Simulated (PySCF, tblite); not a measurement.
# C13H10IO+: electronic excitations, NMR shifts

What do calculations give for the electronic excitations, NMR shifts of C13H10IO+ (`O=Cc1ccc([I+]c2ccccc2)cc1`)?

Programs: tblite 0.8.0 and PySCF 2.14.0, with routines of our own; each step states its level. All values are computed. Atoms count from 0.

### Step 1. The starting structure

25 atoms, charge 1, multiplicity 1; geometry from: force field, distance geometry or constructed start.

### Step 2. Optimising the geometry with GFN2-xTB

What the job is given:

```
{"job": {"kind": "relax", "xc": "GFN2-xTB", "basis": "xTB"}, "charge": 1, "multiplicity": 1}
O      6.480600     0.242000     1.030700
C      5.624400     1.165000     0.870400
C      4.212200     0.851400     0.633300
C      3.287100     1.906400     0.459000
C      1.935800     1.625000     0.235800
C      1.491000     0.301600     0.153300
I     -0.549400    -0.108600    -0.156400
C     -2.589900    -0.520300    -0.460700
C     -3.505800     0.526400    -0.590300
C     -4.871600     0.253800    -0.765400
C     -5.318500    -1.071200    -0.809900
C     -4.406600    -2.123100    -0.668600
C     -3.046900    -1.847300    -0.486400
C      2.402900    -0.748000     0.330300
C      3.750400    -0.470700     0.566100
H      5.954900     2.193200     0.932700
H      3.615400     2.935200     0.518000
H      1.234200     2.437800     0.109100
H     -3.167300     1.556500    -0.551000
H     -5.572700     1.068700    -0.867400
H     -6.371300    -1.277800    -0.942400
H     -4.752100    -3.144400    -0.695600
H     -2.338000    -2.659300    -0.372100
H      2.054600    -1.777700     0.287100
H      4.439900    -1.300200     0.696800
```

The run is started by

```
$ OMP_NUM_THREADS=1 python large_run.py task.json out
```

This one command runs all jobs of the session in turn.

Log:

```text
step      E/eV     max force
  0   -1094.39494    4.999
  1   -1094.75817    5.588
  2   -1094.97634    0.979
  3   -1095.02425    0.516
  4   -1095.04751    0.231
  5   -1095.05497    0.222
  6   -1095.06912    0.303
  7   -1095.08138    0.420
  8   -1095.10340    0.670
  9   -1095.12817    0.789
 10   -1095.16707    0.768
 11   -1095.23683    0.609
 12   -1095.30271    0.559
 13   -1095.35100    0.358
 14   -1095.36960    0.319
 15   -1095.38263    0.277
 16   -1095.39819    0.308
 17   -1095.41319    0.318
 18   -1095.42413    0.237
 19   -1095.43287    0.263
 20   -1095.44303    0.328
 21   -1095.45876    0.331
 22   -1095.48182    0.465
 23   -1095.50721    0.441
 24   -1095.53317    0.377
 25   -1095.56078    0.393
 26   -1095.58608    0.429
 27   -1095.60279    0.301
 28   -1095.61658    0.306
 29   -1095.62850    0.304
 30   -1095.63849    0.230
 31   -1095.64521    0.179
 32   -1095.64990    0.174
 33   -1095.65524    0.238
 34   -1095.66434    0.268
 35   -1095.67477    0.257
 36   -1095.68417    0.246
 37   -1095.69287    0.230
 38   -1095.70217    0.262
 39   -1095.71153    0.248
 40   -1095.71875    0.197
 41   -1095.72403    0.182
 42   -1095.72982    0.236
 43   -1095.73800    0.251
 44   -1095.74805    0.246
 45   -1095.75745    0.185
 46   -1095.76556    0.232
 47   -1095.77347    0.232
 48   -1095.78299    0.233
 49   -1095.79396    0.234
 50   -1095.80603    0.232
 51   -1095.81704    0.275
 52   -1095.83105    0.366
 53   -1095.84610    0.306
 54   -1095.86553    0.345
 55   -1095.88129    0.377
 56   -1095.89684    0.348
 57   -1095.91088    0.309
 58   -1095.92280    0.236
 59   -1095.93018    0.230
 60   -1095.93719    0.183
 61   -1095.94309    0.125
 62   -1095.94854    0.115
 63   -1095.95347    0.136
 64   -1095.95890    0.162
 65   -1095.96502    0.163
 66   -1095.97121    0.164
 67   -1095.97730    0.159
 68   -1095.98374    0.210
 69   -1095.99241    0.195
 70   -1096.00367    0.272
 71   -1096.01915    0.222
 72   -1096.03559    0.224
 73   -1096.04558    0.212
 74   -1096.05179    0.287
 75   -1096.06054    0.244
 76   -1096.06796    0.159
 77   -1096.07498    0.194
 78   -1096.08058    0.208
 79   -1096.08918    0.164
 80   -1096.09691    0.157
 81   -1096.10207    0.147
 82   -1096.10705    0.150
 83   -1096.11200    0.156
 84   -1096.11687    0.128
 85   -1096.12086    0.173
 86   -1096.12421    0.208
 87   -1096.12698    0.147
 88   -1096.12950    0.095
 89   -1096.13094    0.087
 90   -1096.13227    0.099
 91   -1096.13363    0.095
 92   -1096.13507    0.081
 93   -1096.13618    0.071
 94   -1096.13693    0.061
 95   -1096.13751    0.053
 96   -1096.13805    0.049
 97   -1096.13844    0.038
 98   -1096.13868    0.030
 99   -1096.13886    0.025
100   -1096.13903    0.032
101   -1096.13919    0.032
102   -1096.13935    0.043
103   -1096.13954    0.044
104   -1096.13979    0.034
105   -1096.14001    0.029
106   -1096.14017    0.026
107   -1096.14028    0.029
108   -1096.14043    0.034
109   -1096.14064    0.038
110   -1096.14090    0.033
111   -1096.14112    0.034
112   -1096.14129    0.029
113   -1096.14142    0.027
114   -1096.14155    0.028
115   -1096.14167    0.025
116   -1096.14177    0.024
117   -1096.14185    0.019
```

The steps of the relaxation:

| step | energy from step 0 (eV) | largest force (eV/Å) |
| --- | --- | --- |
| 0 | 0.0000 | 4.9991 |
| 1 | -0.3632 | 5.5878 |
| 2 | -0.5814 | 0.9795 |
| 3 | -0.6293 | 0.5161 |
| 4 | -0.6526 | 0.2310 |
| 5 | -0.6600 | 0.2218 |
| 6 | -0.6742 | 0.3026 |
| 7 | -0.6864 | 0.4195 |
| 8 | -0.7085 | 0.6702 |
| 17 | -1.0183 | 0.3185 |
| 27 | -1.2079 | 0.3015 |
| 36 | -1.2892 | 0.2462 |
| 46 | -1.3706 | 0.2312 |
| 55 | -1.4864 | 0.3779 |
| 65 | -1.5701 | 0.1629 |
| 74 | -1.6569 | 0.2869 |
| 84 | -1.7219 | 0.1282 |
| 93 | -1.7412 | 0.0705 |
| 103 | -1.7446 | 0.0439 |
| 113 | -1.7465 | 0.0276 |
| 114 | -1.7466 | 0.0284 |
| 115 | -1.7467 | 0.0250 |
| 116 | -1.7468 | 0.0234 |
| 117 | -1.7469 | 0.0187 |

Distances of close pairs at the start and the end, largest changes first:

```
  bond  before (Å)  after (Å)  change (Å)
 O0–C1       1.269      1.197      -0.073
 I6–C7       2.104      2.175      +0.071
 C5–I6       2.104      2.168      +0.063
 C1–C2       1.466      1.490      +0.024
 C2–C3       1.414      1.392      -0.022
C7–C12       1.404      1.382      -0.022
C1–H15       1.082      1.104      +0.022
C5–C13       1.402      1.384      -0.017
```

The end geometry stands in the next job.

### Step 3. Electronic excitations: TDA PBE0/def2-SVP

What the job is given:

```
{"job": {"kind": "uv", "basis": "def2-SVP", "grid": 1, "kgrid": 0, "vcut": 1.5, "nstates": 6, "ntriplets": 2, "tda": true, "delta": ["ip_vertical"], "pop": true, "xc": "PBE0"}, "charge": 1, "multiplicity": 1}
O      4.728410    -0.250552     2.351384
C      4.159454     0.697629     1.894331
C      3.110196     0.597258     0.841799
C      2.480092     1.733601     0.342781
C      1.514303     1.620832    -0.644191
C      1.196201     0.354622    -1.102126
I     -0.329814     0.158898    -2.629016
C     -1.952464    -0.305253    -1.257866
C     -2.809385     0.712141    -0.884986
C     -3.836218     0.402937    -0.005454
C     -3.986133    -0.889512     0.471179
C     -3.112338    -1.888187     0.071505
C     -2.078886    -1.605828    -0.808871
C      1.807470    -0.796388    -0.635486
C      2.769016    -0.662259     0.349861
H      4.370617     1.730275     2.221612
H      2.745461     2.710750     0.717589
H      1.032824     2.501598    -1.038783
H     -2.698985     1.714351    -1.267779
H     -4.519060     1.181289     0.296581
H     -4.791512    -1.122329     1.150270
H     -3.231980    -2.896995     0.433933
H     -1.407328    -2.385480    -1.131997
H      1.555891    -1.769676    -1.027353
H      3.277608    -1.529235     0.747414
```

Method: TDA PBE0/def2-SVP, vertical, gas phase, core orbitals frozen in the response, virtual orbitals cut by energy.

Log:

```text
start: PBE on a coarse grid of 98068 points
cycle   1  E = -865.0815110429  dE = -2.111e+01  |g| = 4.802e+00  |ddm| = 1.347e+01
cycle   2  E = -620.2808185074  dE =  2.448e+02  |g| = 1.767e+01  |ddm| = 2.565e+02
cycle   3  E = -862.2810438219  dE = -2.420e+02  |g| = 4.514e+00  |ddm| = 2.563e+02
cycle   4  E = -828.0812757732  dE =  3.420e+01  |g| = 7.531e+00  |ddm| = 4.214e+01
cycle   5  E = -867.6313187283  dE = -3.955e+01  |g| = 3.209e+00  |ddm| = 4.044e+01
cycle   6  E = -869.5074662925  dE = -1.876e+00  |g| = 2.773e+00  |ddm| = 7.274e+00
cycle   7  E = -872.5920220241  dE = -3.085e+00  |g| = 9.600e-01  |ddm| = 3.523e+00
cycle   8  E = -872.6375281575  dE = -4.551e-02  |g| = 9.070e-01  |ddm| = 1.696e+00
cycle   9  E = -872.8297195510  dE = -1.922e-01  |g| = 3.581e-01  |ddm| = 1.082e+00
cycle  10  E = -872.8499823732  dE = -2.026e-02  |g| = 2.209e-01  |ddm| = 6.231e-01
cycle  11  E = -872.8597384995  dE = -9.756e-03  |g| = 1.226e-01  |ddm| = 3.313e-01
cycle  12  E = -872.8636892345  dE = -3.951e-03  |g| = 4.689e-02  |ddm| = 2.008e-01
cycle  13  E = -872.8641862872  dE = -4.971e-04  |g| = 2.190e-02  |ddm| = 7.413e-02
cycle  14  E = -872.8643151491  dE = -1.289e-04  |g| = 4.908e-03  |ddm| = 3.055e-02
final grid: 98068 points
cycle  15  E = -872.9274775325  dE = -6.937e-03  |g| = 5.483e-02  |ddm| = 1.054e+00
cycle  16  E = -872.9257905914  dE =  1.687e-03  |g| = 1.035e-01  |ddm| = 1.846e-01
cycle  17  E = -872.9282317740  dE = -2.441e-03  |g| = 1.032e-02  |ddm| = 1.273e-01
cycle  18  E = -872.9282507750  dE = -1.900e-05  |g| = 3.453e-03  |ddm| = 1.556e-02
cycle  19  E = -872.9282520947  dE = -1.320e-06  |g| = 1.505e-03  |ddm| = 6.250e-03
cycle  20  E = -872.9282540896  dE = -1.995e-06  |g| = 5.561e-04  |ddm| = 2.112e-03
cycle  21  E = -872.9282540314  dE =  5.823e-08  |g| = 1.636e-04  |ddm| = 9.775e-04
cycle  22  E = -872.9282525136  dE =  1.518e-06  |g| = 4.041e-05  |ddm| = 3.132e-04
converged SCF energy = -872.9282525136
Vertical ionisation energy (delta-SCF) = 12.5710 eV   <S^2> = 0.759

Static polarisability (au): isotropic 166.738, principal 131.962 153.512 214.740

Singlet excitations
state   eV       nm        f      main configurations
  1   3.2260    384.3   0.00001   H->L 0.47, H->L+2 0.26, H->L+1 0.23
  2   3.7286    332.5   0.00008   H->L 0.49, H->L+1 0.40, H->L+2 0.09
  3   4.0178    308.6   0.00078   H-1->L 0.91
  4   4.1168    301.2   0.00440   H-2->L 0.83
  5   4.1872    296.1   0.00678   H-3->L 0.79
  6   4.2980    288.5   0.01800   H-4->L 0.67, H-2->L+1 0.15

Triplet excitations (Tamm-Dancoff, eV): 2.7598 3.6047
```

Run time: 99 s. Hardware: 1 thread of Arm Neoverse N1, shared host; peak memory 0.66 GiB.

Frontier orbitals and where they lie:

```csv
orbital,eV,atoms
HOMO−4,-11.83,"C3 16 %, C10 13 %, C2 13 %"
HOMO−3,-11.70,"C13 20 %, C4 20 %, C14 20 %"
HOMO−2,-11.59,"C2 15 %, C10 14 %, C5 14 %"
HOMO−1,-11.54,"C12 26 %, C8 24 %, C9 22 %"
HOMO,-10.59,"O0 67 %, H15 11 %, C2 10 %"
LUMO,-6.41,"I6 48 %, C7 18 %, C5 15 %"
LUMO+1,-5.90,"I6 28 %, C5 23 %, C7 12 %"
LUMO+2,-5.18,"I6 18 %, C5 16 %, C1 11 %"
LUMO+3,-4.48,"C3 20 %, C14 18 %, C13 18 %"
```

With each of the 6 states as a Gaussian band of 0.4 eV half-width at 1/e, the curve within the window shown has maxima at 293 nm (ε 1,200) L/(mol cm). Beyond the last state computed it falls off for lack of states. The curve at chosen wavelengths:

| nm | ε (L/mol/cm) |
| --- | --- |
| 270 | 557 |
| 278 | 873 |
| 286 | 1105 |
| 294 | 1167 |
| 302 | 1059 |
| 310 | 845 |
| 318 | 607 |
| 327 | 376 |
| 335 | 227 |
| 343 | 130 |
| 351 | 70 |
| 359 | 37 |
| 367 | 19 |
| 375 | 10 |
| 383 | 5 |
| 391 | 3 |
| 399 | 1 |
| 407 | 1 |
| 415 | 1 |
| 424 | 0 |
| 432 | 0 |
| 440 | 0 |
| 448 | 0 |
| 456 | 0 |
| 464 | 0 |
| 472 | 0 |

Leading natural transition orbitals of singlet state 6: the hole lies on C2, C3, C5 about 20 % each; C13 16 %; O0 7 %; the particle on I6 46 %; C5 27 %; C7 9 %.

Leading natural transition orbitals of singlet state 1: the hole lies on O0 68 %; H15 14 %; C2 9 %; the particle on O0 17 %; C1 17 %; I6 11 %.

Ground-state properties from the same run:

| property | computed |
| --- | --- |
| polarisability (Å³) | 24.71 |
| HOMO–LUMO gap (eV) | 4.17 |
| −ε(HOMO) (eV) | 10.59 |

The fields below are evaluated on a grid from the run's orbitals.

Frontier orbitals at PBE0/def2-SVP, with the share of their density that lies nearest to each atom:

| orbital | energy (eV) | lies on |
| --- | --- | --- |
| HOMO | -10.59 | O0 67 %; H15 14 %; C2 10 % |
| LUMO | -6.41 | I6 44 %; C5, C7 about 17 % each |

ELF in a plane through or near 6 of the atoms.

Ten even steps from '0' (0.00) to '9' (1.00):
```
0000000000000000000000000000
0000000000000000000000000000
0000000000000000000000000000
0000000000598100027400000000
0000000000999400089910000000
0000000002999200189920000000
0000001346477000048742000000
0000001468225111025553000000
0000002344697512568741000000
0000003310242612612500000000
0000003431488511658500000000
0000001467426200364641000000
0000000457648400794653100000
0000000474379601999432000000
0000000572038502998100000000
0000000351003100783000000000
0000000000000000000000000000
0000000000000000000000000000
0000000000000000000000000000
0000000000000000000000000000
```
The map spans 15.0 Å across and 10.1 Å up, centred on the molecule. Atoms in the plane (x, y in Å): C4 (-1.7, 1.4), C7 (2.1, 0.2), C12 (2.4, -1.1), C13 (-1.5, -1.0), H17 (-1.3, 2.4), H22 (2.0, -1.9).

log10 of the density (e/Å³) in the same plane.

Ten even steps from ' ' (-4.0) to '@' (1.2):
```
                                                        
                                                        
                  ..::::::..      ......                
              ..::--======--....::--==--::..            
            ::----==******==--::==++++++==::..          
          ..--====++##%%##++----==**##**==--::          
          ::--++**##%%%%##++====++**####++==--..        
        ..::==++**##%%%%##++++++++**####**==--::        
        ..--==++****##%%##**++****##%%##**==--::..      
      ..::--==++**++####%%##++**##@@%%##++==--::..      
      ..::--==++****######**++++##%%%%##++==--::..      
      ..::--==++####%%@@##**==++**##%%##**==--::..      
        ..::==++######%%##++====**##%%##**==--::        
        ..::--++******####++--==**####**++==--..        
          ..--==++++++++++==--==++****++==--::..        
          ..::======--====--::--==++====----..          
            ..::::::::::::......::::::::::..            
                                                        
                                                        
                                                        
```
The map spans 15.0 Å across and 10.1 Å up, centred on the molecule. Atoms in the plane (x, y in Å): C4 (-1.7, 1.4), C7 (2.1, 0.2), C12 (2.4, -1.1), C13 (-1.5, -1.0), H17 (-1.3, 2.4), H22 (2.0, -1.9).

On the surface of density 0.002 e/bohr³ the electrostatic potential runs from 0.82 V near O0 to 5.43 V near I6.

(Continued in part 2 of 2.)
